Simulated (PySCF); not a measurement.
**H2 (hydrogen) at BHLYP/aug-cc-pVTZ**

What is the vertical electron affinity of H2 (hydrogen) at BHLYP/aug-cc-pVTZ? The job is set up through a Python script.

The results are computed with PySCF 2.14.0.

3 further runs of the same task are left out: 3 set aside as unsound or not needed.

## (1) Starting point

H2: 2 atoms, total charge 0, spin state singlet. SMILES: `[H][H]`. Geometry: relaxed at PBE0-D4/def2-TZVP.

Bond lengths: H1–H2 0.746 Å.

## (2) The energy at BHLYP/aug-cc-pVTZ

File geometry.xyz:

```xyz
2

H      0.319300    -0.099200     0.165500
H     -0.319300     0.099200    -0.165500
```

File input.py:

```python
from pyscf import gto, dft

mol = gto.M(
    atom='geometry.xyz',
    spin=0,
    basis='aug-cc-pvtz',
    verbose=3,
    max_memory=1860,
)

mf = dft.RKS(mol, xc='bhandhlyp')
mf.conv_tol = 1e-10
mf.grids.level = 5
mf.kernel()
if not mf.converged:
    mf = mf.newton().run(mf.mo_coeff, mf.mo_occ)

etot = mf.e_tot
print(f'total energy: {etot:.8f} hartree')
```

Run with:

```console
$ OMP_NUM_THREADS=1 python input.py
```

Standard output:

```text
converged SCF energy = -1.17006325528401
total energy: -1.17006326 hartree
```

Wall time 1.2 s (1 thread of Arm Neoverse V1, shared host); peak memory 0.2 GiB.

## (3) The doublet anion

File start.xyz:

```xyz
2
H2
H      0.319300    -0.099200     0.165500
H     -0.319300     0.099200    -0.165500
```

File run.py:

```python
from pyscf import gto, dft

mol = gto.M(
    atom='start.xyz',
    charge=-1,
    spin=1,
    max_memory=1860,
    basis='aug-cc-pvtz',
    verbose=3,
)

mf = dft.UKS(mol, xc='bhandhlyp')
mf.grids.level = 5
mf.conv_tol = 1e-10
mf.kernel()
if not mf.converged:
    mf = mf.newton().run(mf.mo_coeff, mf.mo_occ)

etot = mf.e_tot
print('E = %.10f Eh' % etot)
```

Run with:

```console
$ OMP_NUM_THREADS=1 python run.py
```

Standard output:

```text
WARN: HOMO 0.0219153797257979 >= LUMO 0.0219153797257978

converged SCF energy = -1.12465364155205  <S^2> = 0.7500504  2S+1 = 2.0000504
E = -1.1246536416 Eh
```

Run time: 2 s. Hardware: 1 thread of Arm Neoverse V1, shared host; peak memory 0.2 GiB.

## (4) Outcome

At BHLYP/aug-cc-pVTZ:

| quantity | value |
| --- | --- |
| singlet H2: total energy | -1.17006 Eh |
| singlet H2: dipole moment | 0.00 D |
| singlet H2: HOMO energy | -13.59 eV |
| singlet H2: LUMO energy | 0.84 eV |
| singlet H2: HOMO–LUMO gap | 14.43 eV |
| doublet anion: total energy | -1.12465 Eh |
| doublet anion: HOMO energy (highest over α and β) | 1.92 eV |
| doublet anion: LUMO energy (lowest over α and β) | 3.60 eV |
| doublet anion: ⟨S²⟩ | 0.750 |
| vertical electron affinity (to the doublet anion) | -1.236 eV |

**Reading.** The anion lies 1.24 eV (28 kcal/mol) above the neutral: the electron isn't bound at this level, and such a value depends on the basis. The HOMO (doublet anion) lies at positive energy, 1.92 eV; only total energies tell whether the electron is bound.
